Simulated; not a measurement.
This script for the Python package of the program (0.2.0) starts 4 runs on CH₄BrFOSi, SMILES CO[SiH](F)Br. What input does the engine get in each?

Script `disp_ch4brfosi.py`:
```python
'''Size of D3 and D4 in CH4BrFOSi.'''

import dft as az

BASIS = 'def2-SVP'


def main() -> None:
    mol = (
        az.Crystal.molecule()
        .atom('C', (-0.7095, -0.1383, 1.1391))
        .atom('O', (0.1921, 0.7209, 0.4682))
        .atom('Si', (0.8242, 0.1738, -0.9664))
        .atom('F', (1.1177, -1.4042, -0.8414))
        .atom('Br', (-0.5282, 0.6165, -2.6295))
        .atom('H', (-1.6386, -0.2545, 0.4977))
        .atom('H', (-0.2907, -1.0449, 1.4439))
        .atom('H', (-1.052, 0.4493, 2.0214))
        .atom('H', (2.1735, 0.8353, -1.1501))
    )

    calculation = mol.calculation().basis(gaussian=BASIS)
    for name in ['b3lyp', 'revpbe']:
        for correction in ('d3bj', 'd4'):
            report = calculation.functional(name, dispersion=correction).run().report
            print(f'{name:8s} {correction:5s} total {report["free_energy_ev"]:.5f} eV, of which dispersion {1000 * report["dispersion"]["energy"]["ev"]:.2f} meV')


if __name__ == '__main__':
    main()
```

Run 1:
```yaml
crystal:
  periodic: [false, false, false]
  atoms:
    - { symbol: C, position_ang: [-0.7095, -0.1383, 1.1391] }
    - { symbol: O, position_ang: [0.1921, 0.7209, 0.4682] }
    - { symbol: Si, position_ang: [0.8242, 0.1738, -0.9664] }
    - { symbol: F, position_ang: [1.1177, -1.4042, -0.8414] }
    - { symbol: Br, position_ang: [-0.5282, 0.6165, -2.6295] }
    - { symbol: H, position_ang: [-1.6386, -0.2545, 0.4977] }
    - { symbol: H, position_ang: [-0.2907, -1.0449, 1.4439] }
    - { symbol: H, position_ang: [-1.052, 0.4493, 2.0214] }
    - { symbol: H, position_ang: [2.1735, 0.8353, -1.1501] }
basis:
  gaussian:
    orbitals: def2-SVP
hamiltonian:
  xc: b3lyp
  dispersion: d3bj
```

Run 2, against run 1:
```diff
-  dispersion: d3bj
+  dispersion: d4
```

Run 3, against run 1:
```diff
-  xc: b3lyp
+  xc: revpbe
```

Run 4, against run 1:
```diff
-  xc: b3lyp
-  dispersion: d3bj
+  xc: revpbe
+  dispersion: d4
```

```console
$ python disp_ch4brfosi.py
b3lyp    d3bj  total -83779.72070 eV, of which dispersion -361.97 meV
b3lyp    d4    total -83779.69905 eV, of which dispersion -340.32 meV
revpbe   d3bj  total -83768.80180 eV, of which dispersion -483.09 meV
revpbe   d4    total -83768.92672 eV, of which dispersion -608.01 meV
```

What to keep in mind:
- Total energies depend on the basis set; only differences at equal settings carry meaning.
- The geometry is a force-field or estimated start, not a minimum of this method, and the basis set is short of its limit. D4 holds the three-body term, and d3bj doesn't.
- b3lyp holds the VWN-RPA fit, as in Gaussian; the form of ORCA and Turbomole is b3lyp5.
- The whole script took 16 s on 1 thread of Arm Neoverse V1, on a shared host, peak memory 0.31 GiB.
